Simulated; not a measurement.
# An O vacancy in wurtzite ZnO, 95 atoms, charge 0, part 2 of 4

unnamed code, PAW. Earlier steps stand in the parts before.

**3. HSE06 on the final geometry**

The input, in.yaml:

```yaml
crystal:
  lattice:
    - [9.689772, 0.000000, 0.000000]
    - [0.000000, 11.188785, 0.000000]
    - [0.000000, 0.000000, 10.429038]
  atoms:
    - { symbol: Zn, position: [0.167780, 0.082875, 0.249674] }
    - { symbol: Zn, position: [0.167601, 0.083056, 0.748635] }
    - { symbol: Zn, position: [0.000386, 0.332737, 0.248914] }
    - { symbol: Zn, position: [0.000254, 0.332860, 0.749276] }
    - { symbol: Zn, position: [0.500278, 0.083506, 0.248934] }
    - { symbol: Zn, position: [0.500197, 0.083147, 0.749174] }
    - { symbol: Zn, position: [0.333837, 0.334456, 0.250119] }
    - { symbol: Zn, position: [0.335626, 0.334855, 0.747696] }
    - { symbol: Zn, position: [0.167233, 0.583086, 0.250214] }
    - { symbol: Zn, position: [0.168437, 0.584147, 0.747694] }
    - { symbol: Zn, position: [0.000223, 0.833259, 0.249051] }
    - { symbol: Zn, position: [0.000140, 0.833464, 0.749019] }
    - { symbol: Zn, position: [0.832703, 0.082980, 0.249720] }
    - { symbol: Zn, position: [0.832744, 0.083193, 0.748663] }
    - { symbol: Zn, position: [0.666803, 0.334516, 0.250071] }
    - { symbol: Zn, position: [0.664716, 0.334926, 0.747854] }
    - { symbol: Zn, position: [0.500094, 0.583122, 0.273822] }
    - { symbol: Zn, position: [0.500170, 0.583414, 0.751050] }
    - { symbol: Zn, position: [0.334587, 0.832450, 0.249984] }
    - { symbol: Zn, position: [0.333834, 0.830787, 0.747986] }
    - { symbol: Zn, position: [0.833448, 0.582935, 0.250074] }
    - { symbol: Zn, position: [0.831958, 0.584148, 0.748003] }
    - { symbol: Zn, position: [0.665972, 0.832486, 0.250049] }
    - { symbol: Zn, position: [0.666577, 0.830840, 0.748070] }
    - { symbol: Zn, position: [0.000372, 0.164894, 0.498820] }
    - { symbol: Zn, position: [0.000101, 0.166002, 0.999338] }
    - { symbol: Zn, position: [0.335215, 0.169731, 0.499047] }
    - { symbol: Zn, position: [0.333675, 0.167538, 0.998824] }
    - { symbol: Zn, position: [0.167317, 0.417110, 0.499655] }
    - { symbol: Zn, position: [0.167270, 0.416864, 0.998359] }
    - { symbol: Zn, position: [0.999823, 0.666407, 0.499082] }
    - { symbol: Zn, position: [0.000189, 0.666240, 0.998461] }
    - { symbol: Zn, position: [0.664898, 0.170038, 0.499057] }
    - { symbol: Zn, position: [0.666536, 0.167530, 0.998838] }
    - { symbol: Zn, position: [0.500132, 0.436732, 0.492023] }
    - { symbol: Zn, position: [0.500067, 0.418343, 0.003580] }
    - { symbol: Zn, position: [0.350968, 0.656659, 0.492295] }
    - { symbol: Zn, position: [0.334713, 0.665466, 0.003702] }
    - { symbol: Zn, position: [0.169300, 0.913863, 0.498886] }
    - { symbol: Zn, position: [0.167587, 0.916150, 0.998813] }
    - { symbol: Zn, position: [0.833507, 0.416806, 0.499800] }
    - { symbol: Zn, position: [0.833068, 0.416858, 0.998362] }
    - { symbol: Zn, position: [0.649695, 0.656994, 0.492485] }
    - { symbol: Zn, position: [0.665220, 0.665456, 0.003980] }
    - { symbol: Zn, position: [0.500060, 0.915950, 0.499683] }
    - { symbol: Zn, position: [0.500025, 0.915908, 0.998248] }
    - { symbol: Zn, position: [0.830935, 0.914392, 0.498925] }
    - { symbol: Zn, position: [0.832536, 0.916137, 0.998842] }
    - { symbol: O, position: [0.000287, 0.165570, 0.189300] }
    - { symbol: O, position: [0.000206, 0.166023, 0.688520] }
    - { symbol: O, position: [0.333782, 0.167919, 0.188927] }
    - { symbol: O, position: [0.333955, 0.167549, 0.688663] }
    - { symbol: O, position: [0.166839, 0.416677, 0.188395] }
    - { symbol: O, position: [0.166838, 0.416626, 0.689131] }
    - { symbol: O, position: [0.000310, 0.666049, 0.188833] }
    - { symbol: O, position: [0.000156, 0.666409, 0.688780] }
    - { symbol: O, position: [0.666757, 0.167986, 0.188935] }
    - { symbol: O, position: [0.666358, 0.167661, 0.688665] }
    - { symbol: O, position: [0.500372, 0.421470, 0.193379] }
    - { symbol: O, position: [0.500198, 0.419274, 0.682531] }
    - { symbol: O, position: [0.338120, 0.664000, 0.193681] }
    - { symbol: O, position: [0.335529, 0.665127, 0.682792] }
    - { symbol: O, position: [0.168052, 0.915796, 0.188954] }
    - { symbol: O, position: [0.167619, 0.915959, 0.688593] }
    - { symbol: O, position: [0.833901, 0.416550, 0.188384] }
    - { symbol: O, position: [0.833570, 0.416614, 0.689288] }
    - { symbol: O, position: [0.662454, 0.663819, 0.194067] }
    - { symbol: O, position: [0.664861, 0.665145, 0.682954] }
    - { symbol: O, position: [0.500286, 0.916746, 0.188296] }
    - { symbol: O, position: [0.500164, 0.916317, 0.689257] }
    - { symbol: O, position: [0.832484, 0.915879, 0.188990] }
    - { symbol: O, position: [0.832686, 0.916099, 0.688676] }
    - { symbol: O, position: [0.169141, 0.082419, 0.439520] }
    - { symbol: O, position: [0.167307, 0.083146, 0.938661] }
    - { symbol: O, position: [0.000386, 0.332993, 0.438996] }
    - { symbol: O, position: [0.000131, 0.333065, 0.939074] }
    - { symbol: O, position: [0.500176, 0.082735, 0.438694] }
    - { symbol: O, position: [0.500085, 0.083021, 0.938944] }
    - { symbol: O, position: [0.337828, 0.337881, 0.439930] }
    - { symbol: O, position: [0.335137, 0.334440, 0.938106] }
    - { symbol: O, position: [0.170660, 0.584746, 0.440095] }
    - { symbol: O, position: [0.168098, 0.584019, 0.938158] }
    - { symbol: O, position: [0.999995, 0.833466, 0.438597] }
    - { symbol: O, position: [0.000055, 0.833414, 0.938866] }
    - { symbol: O, position: [0.831161, 0.082990, 0.439569] }
    - { symbol: O, position: [0.832868, 0.083147, 0.938682] }
    - { symbol: O, position: [0.662627, 0.338248, 0.439903] }
    - { symbol: O, position: [0.665067, 0.334480, 0.938301] }
    - { symbol: O, position: [0.500065, 0.583410, 0.938829] }
    - { symbol: O, position: [0.335861, 0.827360, 0.439696] }
    - { symbol: O, position: [0.333553, 0.831176, 0.938396] }
    - { symbol: O, position: [0.829381, 0.584276, 0.439893] }
    - { symbol: O, position: [0.832003, 0.584146, 0.938563] }
    - { symbol: O, position: [0.664413, 0.827676, 0.439736] }
    - { symbol: O, position: [0.666522, 0.831134, 0.938528] }
  symmetry: { detect: false }
kpoints:
  mp_grid: { grid: [1, 1, 1], shift: [0.25, 0.25, 0.25] }
hamiltonian:
  xc: hse06
scf:
  occupations: { method: fermi_dirac, width: 0.01 }
output:
  forces: true
  eigenvalues: true
  populations: true
  eigenstates: { kpoints: [[0.25, 0.25, 0.25]], e_range: [-6.0, 6.0], localisation: true }
```

On the command line:

```bash
dft run in.yaml --threads 4 --pin off --max-ram 61750MiB --runs-dir r --events-out ev --progress --plain --backend cuda --devices 0, --max-vram 37GiB
```

Output:

```text
Pseudopotentials: kind: paw
Functional definition: HSE06
  parameter a = 0.25
  parameter omega = 0.11/bohr
  exchange = pbe_x - a*pbe_x_sr(omega) + a*exact_x_sr(omega)
  correlation = pbe_c
Crystal: 95 atoms, lattice volume = 1130.683 Å³
Basis set: ecut = 420 eV, 22135 PW (Γ), exchange–correlation on 144×150×144 points (8 copies of the dense FFT grid, shifted against one another)
Bands: 524, of which v1, the nominal top of the filled ones, is band 429 counted from 1 (428 counted from 0)
Symmetry: 1 space group operations
k-points: 1
Non-local potential: Zn, projectors of the file, l = 0: 2, l = 1: 2, l = 2: 3, l = 3: 1
Non-local potential: O, projectors of the file, l = 0: 2, l = 1: 2, l = 2: 1
PAW form: soft (Blöchl's): semilocal exchange-correlation on the pseudo side does not see the compensation charge
PAW frozen core: Zn, regenerated for the run's functional, and the local potential with it (the file was generated under x = pbe(κ = 0.804, μ = 0.2195149727645171), c = pbe(β = 0.06672455060314922))
PAW frozen core: O, regenerated for the run's functional, and the local potential with it (the file was generated under x = pbe(κ = 0.804, μ = 0.2195149727645171), c = pbe(β = 0.06672455060314922))
PAW one-centre angular grid: Zn, 590 points (default); XC on 64 Gauss nodes
PAW one-centre angular grid: O, 110 points (default); XC on 96 Gauss nodes
Initial density: superposition of atomic densities (neutral atoms: chi_scale 0, normalization atom), corrected by the library's trained network
Initial wavefunctions: pseudopotential atomic-orbital guess
Functional: x = pbe(κ = 0.804, μ = 0.2195149727645171), c = pbe(β = 0.06672455060314922), warm-up for x = pbe(κ = 0.804, μ = 0.2195149727645171) + 0.25 (exact − pbe) at short range (hse, ω = 0.20786987370883472 Å⁻¹), c = pbe(β = 0.06672455060314922); HSE06 as pw.x's `hse` composes it (authors' and Libxc's form: `xc: wpbeh`)
SCF iter   1: F=—  HF=-185999.690519 eV  |F-HF|=—  |Δ(HF+E_count)|=         —  Δρ=2.54e-3  dr2=1.20e-1  ethr=1.77e-3  ⟨swp⟩=9.0  Hψ=2407  notcnv=0
preconditioner: auto → none  [insulator: Δε(μ)=1.721 eV  Ē_g=12.644 eV  σ=0.010 eV  W_gap=1.00  n_scr=336 (ndim 8)  ℏωp=32.3 eV  f_vac=0.033  D(μ)=0.00/eV (n_scr^D=0)]
SCF iter   2: F=—  HF=-185999.678708 eV  |F-HF|=—  |Δ(HF+E_count)|=   1.18e-2  Δρ=1.96e-3  dr2=6.37e-2  ethr=1.40e-5  ⟨swp⟩=9.0  Hψ=1839  notcnv=0  defer=4
iter 3 solved again at ethr=2.41e-7 eV; its pass at ethr=7.42e-6 eV (dr2=2.07e-3 eV) is discarded
SCF iter   3: F=—  HF=-185999.659778 eV  |F-HF|=—  |Δ(HF+E_count)|=   1.89e-2  Δρ=5.43e-4  dr2=2.11e-3  ethr=2.41e-7  ⟨swp⟩=5.0  Hψ=2712  notcnv=0  defer=13
SCF iter   4: F=—  HF=-185999.660664 eV  |F-HF|=—  |Δ(HF+E_count)|=   8.86e-4  Δρ=3.07e-4  dr2=6.06e-4  ethr=2.41e-7  ⟨swp⟩=7.0  Hψ=1252  notcnv=0  defer=3
SCF iter   5: F=-185999.661201 eV  HF=-185999.661124 eV  |F-HF|=7.66e-5  |Δ(HF+E_count)|=   4.60e-4  Δρ=1.14e-4  dr2=6.22e-5  ethr=7.06e-8  ⟨swp⟩=5.0  Hψ=1182  notcnv=0  defer=2
SCF 1 stopped early in 5 iterations: F = -185999.661201 eV  dr2 = 6.22e-5
Initial density: handed on by an earlier stage of this run
Initial wavefunctions: those handed on with the density
Functional: x = pbe(κ = 0.804, μ = 0.2195149727645171) + 0.25 (exact − pbe) at short range (hse, ω = 0.20786987370883472 Å⁻¹), c = pbe(β = 0.06672455060314922); HSE06 as pw.x's `hse` composes it (authors' and Libxc's form: `xc: wpbeh`)
Exchange kernel: α = 0.2500, screened, ω = 0.2079 Å⁻¹, Wigner–Seitz truncation, v(0) = 922.7512 eV·Å³, q-mesh 1×1×1, nearest image of the exchange supercell L = 9.69 Å, pair-density grid 48×54×50, without the augmentation charges, whose exchange is taken in its separable form (sized by the pseudopotential files, 72×75×72 at the most), smooth part of the exchange summed in real space on grids 54×60 [...]
Frozen-core exchange: fock
SCF iter   1: F=—  HF=-185994.326081 eV  |F-HF|=—  |Δ(HF+E_count)|=         —  Δρ=2.68e-2  dr2=4.46e0  ethr=7.25e-8  ⟨swp⟩=14.0  Hψ=3446  notcnv=0
preconditioner: auto → none  [insulator: Δε(μ)=2.937 eV  Ē_g=15.624 eV  σ=0.010 eV  W_gap=1.00  n_scr=336 (ndim 8)  ℏωp=32.3 eV  f_vac=0.033  D(μ)=0.00/eV (n_scr^D=0)]
SCF iter   2: F=—  HF=-185992.931214 eV  |F-HF|=—  |Δ(HF+E_count)|=    1.39e0  Δρ=4.61e-3  dr2=1.78e-1  ethr=7.25e-8  ⟨swp⟩=6.0  Hψ=2599  notcnv=0
SCF iter   3: F=—  HF=-185993.305641 eV  |F-HF|=—  |Δ(HF+E_count)|=   3.74e-1  Δρ=5.85e-3  dr2=1.92e-1  ethr=7.25e-8  ⟨swp⟩=6.0  Hψ=2560  notcnv=0
SCF iter   4: F=—  HF=-185993.275800 eV  |F-HF|=—  |Δ(HF+E_count)|=   2.98e-2  Δρ=2.25e-3  dr2=2.55e-2  ethr=7.25e-8  ⟨swp⟩=4.0  Hψ=1954  notcnv=0
SCF iter   5: F=—  HF=-185993.307712 eV  |F-HF|=—  |Δ(HF+E_count)|=   3.19e-2  Δρ=1.21e-3  dr2=1.10e-2  ethr=7.25e-8  ⟨swp⟩=6.0  Hψ=2056  notcnv=0
SCF iter   6: F=—  HF=-185993.304536 eV  |F-HF|=—  |Δ(HF+E_count)|=   3.18e-3  Δρ=5.74e-4  dr2=3.65e-3  ethr=7.25e-8  ⟨swp⟩=4.0  Hψ=2050  notcnv=0
SCF iter   7: F=-185993.303505 eV  HF=-185993.303510 eV  |F-HF|=5.32e-6  |Δ(HF+E_count)|=   1.03e-3  Δρ=4.30e-5  dr2=4.78e-5  ethr=7.25e-8  ⟨swp⟩=4.0  Hψ=1438  notcnv=0
SCF 2 stopped early in 7 iterations: F = -185993.303505 eV  dr2 = 4.78e-5
  Residual-converged pass: ⟨swp⟩=4.0  Hψ=1599  notcnv=0  max |occ|·‖R‖ = 4.0e-6 eV (tolerance 6.7e-6 eV)  dr2=4.75e-5  dr2_onsite=1.26e-6  max |Δocc| = 0.0e0
hybrid outer 1: dexx = +5.913e-1 eV, tail = 1.49e-3 eV
SCF iter   1: F=—  HF=-185993.277935 eV  |F-HF|=—  |Δ(HF+E_count)|=         —  Δρ=5.97e-5  dr2=2.99e-5  ethr=8.71e-7  ⟨swp⟩=16.0  Hψ=1248  notcnv=0
preconditioner: auto → none  [insulator: Δε(μ)=3.015 eV  Ē_g=15.371 eV  σ=0.010 eV  W_gap=1.00  n_scr=336 (ndim 8)  ℏωp=32.3 eV  f_vac=0.043  D(μ)=0.00/eV (n_scr^D=0)]
SCF iter   2: F=—  HF=-185993.278010 eV  |F-HF|=—  |Δ(HF+E_count)|=   7.46e-5  Δρ=2.75e-5  dr2=7.44e-6  ethr=2.91e-9  ⟨swp⟩=7.0  Hψ=1966  notcnv=0  defer=1
SCF iter   3: F=—  HF=-185993.278007 eV  |F-HF|=—  |Δ(HF+E_count)|=   2.49e-6  Δρ=9.32e-6  dr2=5.35e-7  ethr=6.22e-10  ⟨swp⟩=4.0  Hψ=1380  notcnv=0
SCF iter   4: F=—  HF=-185993.278009 eV  |F-HF|=—  |Δ(HF+E_count)|=   2.07e-6  Δρ=6.06e-6  dr2=2.50e-7  ethr=4.63e-11  ⟨swp⟩=7.0  Hψ=1765  notcnv=0  defer=4
SCF iter   5: F=-185993.278009 eV  HF=-185993.278009 eV  |F-HF|=6.20e-9  |Δ(HF+E_count)|=   1.75e-8  Δρ=1.26e-6  dr2=1.68e-8  ethr=2.87e-11  ⟨swp⟩=5.0  Hψ=1108  notcnv=0  defer=3
SCF 3 converged in 5 iterations: F = -185993.278009 eV  dr2 = 1.68e-8
  Residual-converged pass: ⟨swp⟩=3.0  Hψ=1335  notcnv=0  max |occ|·‖R‖ = 1.3e-6 eV (tolerance 3.1e-6 eV)  dr2=1.73e-8  dr2_onsite=1.49e-9  max |Δocc| = 0.0e0
[... from here the SCF cycle lines were not kept, up to the last twenty ...]
hybrid outer 2: dexx = +3.024e-5 eV, tail = 2.97e-7 eV, Δε = 5.07e-3 eV (about 9.21e-5 eV left of the loop's levels), ΔF = 7.89e-3 eV/Å (tail 1.40e-3)
SCF iter   1: F=—  HF=-185993.278005 eV  |F-HF|=—  |Δ(HF+E_count)|=         —  Δρ=1.79e-6  dr2=2.73e-8  ethr=1.73e-10  ⟨swp⟩=20.0  Hψ=1532  notcnv=2
SCF iter   2: F=-185993.278005 eV  HF=-185993.278005 eV  |F-HF|=4.83e-9  |Δ(HF+E_count)|=   3.38e-9  Δρ=7.96e-7  dr2=6.60e-9  ethr=5.59e-12 (applied; sched 3.06e-12)  ⟨swp⟩=3.0  Hψ=1382  notcnv=0
SCF 4 converged in 2 iterations: F = -185993.278005 eV  dr2 = 6.60e-9
  Residual-converged pass: ⟨swp⟩=2.0  Hψ=629  notcnv=0  max |occ|·‖R‖ = 5.4e-6 eV (tolerance 6.2e-6 eV)  dr2=6.65e-9  dr2_onsite=1.12e-9  max |Δocc| = 0.0e0
hybrid outer 3: dexx = +6.517e-9 eV, tail = 1.55e-8 eV, Δε = 5.43e-5 eV (about 1.62e-5 eV left of the loop's levels), ΔF = 4.37e-4 eV/Å (tail 2.25e-4)
NSCF: frozen V_eff on 1 k-points
hybrid SCF converged: 3 outer / 14 inner (+5 warm-up), last move |dexx| = 6.52e-9 eV, tail = 1.55e-8 eV
Stability not checked: this state was not tested for a lower state beside it, because the functional holds exact exchange (a hybrid, or Hartree-Fock), whose exchange loop this test does not read (fock_operator; see scf.lower_state_search)
Free energy (F): -185993.278005 eV
Harris-Foulkes:  -185993.278005 eV  (|F-HF|=4.83e-9)
Internal energy: -185993.278005 eV  (E = F + TS)
E sigma→0 (E₀):  -185993.278005 eV
Fermi energy:    8.002999 eV
--- Per-component energies (eV) ---
  E_band       = -147.023278
  E_kinetic    = 14541.973119
  E_local      = -95955.163906  (includes V_loc(G=0)·N_el)
  E_nonlocal   = 32140.895738
  E_hartree    = 39705.600796
  E_xc         = -7958.752053
  E_vxc        = -5463.152144  (∫ρ·V_xc dr)
  E_exx        = -2925.375023  (= α·E_x^exact, valence–valence)
  E_paw        = -94653.977669  (= ΣΔE_a)
  E_vpaw       = -18972.122706  (= ΣTr[D̂ρ^β])
  E_aug_tail   = 0.097148  (compensation charges beyond the density's cutoff)
  E_ewald      = -70918.075148
  E_core_change = 29.498990  (= ΣΔE_core)
  E_smearing   = -0.000000  (= −TS)
  E_closure    = 0.000003  (closes the sum)
  Σ components = -185993.278005   (vs F -185993.278005, Δ=0.00e0)
--- Forces (eV/Å), atoms counted from 1 ---
  atom   1  Zn     0.00162215    -0.00188994    -0.01137293
  atom   2  Zn     0.00102891    -0.00014076    -0.02007111
  atom   3  Zn    -0.00126321     0.00402222    -0.01466959
  atom   4  Zn    -0.00094012     0.00209800    -0.01769028
  atom   5  Zn     0.00024414    -0.00185237    -0.01061382
  atom   6  Zn    -0.00058862     0.00115883    -0.01731056
  atom   7  Zn     0.00856726     0.00419833    -0.01202120
  atom   8  Zn    -0.00251937    -0.00398397    -0.02414896
  atom   9  Zn     0.00666913     0.00491899    -0.01063287
  atom  10  Zn    -0.00797678    -0.00303177    -0.02650987
  atom  11  Zn     0.00100507    -0.00103637    -0.00774924
  atom  12  Zn     0.00003690    -0.00116533    -0.02076038
  atom  13  Zn     0.00077099    -0.00123575    -0.01156870
  atom  14  Zn    -0.00152775     0.00151666    -0.02139673
  atom  15  Zn    -0.00441844     0.00583590    -0.00719401
  atom  16  Zn     0.00480601    -0.00413852    -0.02504823
  atom  17  Zn     0.00630301     0.00469809    -0.23863208
  atom  18  Zn     0.00071095    -0.00091434    -0.00646750
  atom  19  Zn     0.00126238    -0.00437277    -0.00837434
  atom  20  Zn    -0.00302885     0.00865836    -0.02515288
  atom  21  Zn    -0.01118739     0.00363262    -0.00831251
  atom  22  Zn     0.00506528    -0.00426619    -0.02432621
  atom  23  Zn    -0.00221829    -0.01128744    -0.00960352
  atom  24  Zn    -0.00180148     0.00694607    -0.02228927
  atom  25  Zn    -0.00321306    -0.00125003    -0.00705588
  atom  26  Zn     0.00057245     0.00108528    -0.01584064
  atom  27  Zn     0.00945784    -0.00700087    -0.00354631
  atom  28  Zn    -0.00003808    -0.00146639    -0.01720412
  atom  29  Zn    -0.00258696    -0.00078348    -0.00469061
  atom  30  Zn    -0.00172221    -0.00012793    -0.01744769
  atom  31  Zn     0.00133502     0.01668499    -0.00315416
  atom  32  Zn    -0.00236925     0.00161007    -0.01780566
  atom  33  Zn    -0.00614022    -0.00397758    -0.00508208
  atom  34  Zn    -0.00167801    -0.00089241    -0.01600074
  atom  35  Zn     0.00221960    -0.20860121     0.05890919
  atom  36  Zn     0.00097468     0.01011077    -0.02112254
  atom  37  Zn    -0.17272849     0.10941289     0.05654409
  atom  38  Zn     0.00980579    -0.00211340    -0.02223088
  atom  39  Zn    -0.00647729    -0.00639152    -0.00511666
  atom  40  Zn    -0.00043887    -0.00235777    -0.01785980
  atom  41  Zn    -0.01095140     0.00625980    -0.00550141
  atom  42  Zn    -0.00077216     0.00149281    -0.01489463
  atom  43  Zn     0.16707172     0.10255671     0.05063410
  atom  44  Zn    -0.00329266    -0.00107658    -0.01895135
  atom  45  Zn    -0.00005888    -0.00428951    -0.00606439
  atom  46  Zn     0.00183220    -0.00171475    -0.01450322
  atom  47  Zn     0.00698014    -0.00894787    -0.00627431
  atom  48  Zn     0.00049506    -0.00263641    -0.01797447
  atom  49  O     -0.00067476     0.00000260     0.01417931
  atom  50  O     -0.00001189    -0.00099116     0.01236639
  atom  51  O     -0.00119477     0.00241347     0.01373511
  atom  52  O      0.00020791    -0.00242462     0.01455258
  atom  53  O     -0.00169734    -0.00226578     0.01729463
  atom  54  O      0.00000818     0.00094501     0.01200043
  atom  55  O      0.00049405     0.00205187     0.01248562
  atom  56  O     -0.00470800     0.00440425     0.01655845
  atom  57  O     -0.00375291    -0.00139141     0.01370693
  atom  58  O     -0.00108010    -0.00373310     0.01739135
  atom  59  O     -0.00996747    -0.01635599     0.03043383
  atom  60  O     -0.00309302     0.02064330     0.02512231
  atom  61  O     -0.01845583    -0.00124671     0.02910880
  atom  62  O      0.02137037    -0.01076629     0.01755055
  atom  63  O     -0.00317339     0.00101679     0.01350514
  atom  64  O      0.00043723    -0.00035074     0.01859146
  atom  65  O      0.00148248    -0.00292874     0.01517838
  atom  66  O      0.00176437     0.00242863     0.01362426
  atom  67  O      0.00927914     0.01103202     0.02147516
  atom  68  O     -0.01635982    -0.00685866     0.02183806
  atom  69  O     -0.00162887     0.00146212     0.01548447
  atom  70  O      0.00133453    -0.00259207     0.01479336
  atom  71  O     -0.00154951     0.00131085     0.01408144
  atom  72  O     -0.00027023    -0.00277928     0.01436597
  atom  73  O     -0.00676422     0.01232799     0.00290399
  atom  74  O      0.00052272     0.00047178     0.01825621
  atom  75  O      0.00399106    -0.00019603     0.00826149
  atom  76  O      0.00281771    -0.00106762     0.01675553
  atom  77  O     -0.00117344     0.00596607     0.00747778
  atom  78  O      0.00186882     0.00085362     0.01663443
  atom  79  O     -0.02312326     0.01807613    -0.00337052
  atom  80  O     -0.00107661    -0.00142210     0.03079723
  atom  81  O      0.01651501    -0.03313989    -0.00266601
  atom  82  O     -0.00078160    -0.00170211     0.03182000
  atom  83  O     -0.00308948    -0.00024192     0.00945596
  atom  84  O      0.00090602     0.00092246     0.01896119
  atom  85  O      0.00974340    -0.00019694     0.00311149
  atom  86  O      0.00122527     0.00088726     0.01829843
  atom  87  O      0.02125184     0.00490794    -0.00266059
  atom  88  O      0.00353025    -0.00236961     0.02339408
  atom  89  O     -0.00126943    -0.00354585     0.01176417
  atom  90  O      0.02329235     0.00971770     0.00300282
  atom  91  O      0.00170598     0.00359075     0.02210923
  atom  92  O      0.00112948    -0.01782480     0.00590996
  atom  93  O      0.00435519    -0.00550169     0.01970114
  atom  94  O     -0.01393819     0.00734466     0.00539178
  atom  95  O      0.00070003     0.00514458     0.01872330
  max |Σ_I F_I| component: 6.94e-4 eV/Å
--- Band table (eV) ---
  k-point 0: bands = [... 417 lower levels ..., "5.3172", "5.3390", "5.3861", "5.4949", "5.5059", "5.5628", "5.5881", "5.6087", "5.6491", "5.7979", "5.8779", "6.4955", "9.5105", "10.4124", "10.5352", "11.0473", "11.2133", "11.4047", "11.4871", "12.0185", "12.1214", "12.1745", "12.3643", "12.6018", ... 83 higher levels ...]
--- Löwdin populations: 95 sites ---
  site symbol       q [e]
     0     Zn     10.5276
     1     Zn     10.5260
[... 14 atoms left out ...]
    16     Zn     10.7697
[... 17 atoms left out ...]
    34     Zn     10.7664
[... 1 atom left out ...]
    36     Zn     10.7577
[... 5 atoms left out ...]
    42     Zn     10.7531
[... 15 atoms left out ...]
    58      O      7.3137
[... 1 atom left out ...]
    60      O      7.3128
[... 6 atoms left out ...]
    67      O      7.3129
[... 10 atoms left out ...]
    78      O      7.3137
[... 12 atoms left out ...]
    91      O      7.3122
[... 3 atoms left out ...]
  spilling = 0.009546 (of n_electrons = 858.000000)
```

Run time: 79 s. Hardware: 1 × NVIDIA H100 80GB HBM3 with 4 threads of AMD EPYC 7R13, shared host; peak host memory 4.3 GiB.

Top filled level 6.496 eV, lowest empty level 9.510 eV: 3.01 eV apart at the single k point (¼, ¼, ¼). This point lies off Γ, so the spacing can exceed the gap by much.

The states next to the gap (eigenstates.tsv), from the top filled level:

```
level (eV)  spin  filling  atoms sharing it  main element  its share  largest atom
      0.00  both     2.00              15.4            Zn       0.56   Zn17 (0.12)
      3.01  both     0.00              93.3            Zn       0.50             –
```

The largest force by HSE06 is 0.24 eV/Å, on Zn17: the geometry is not this level's minimum.

(Part 2 of 4 ends here.)
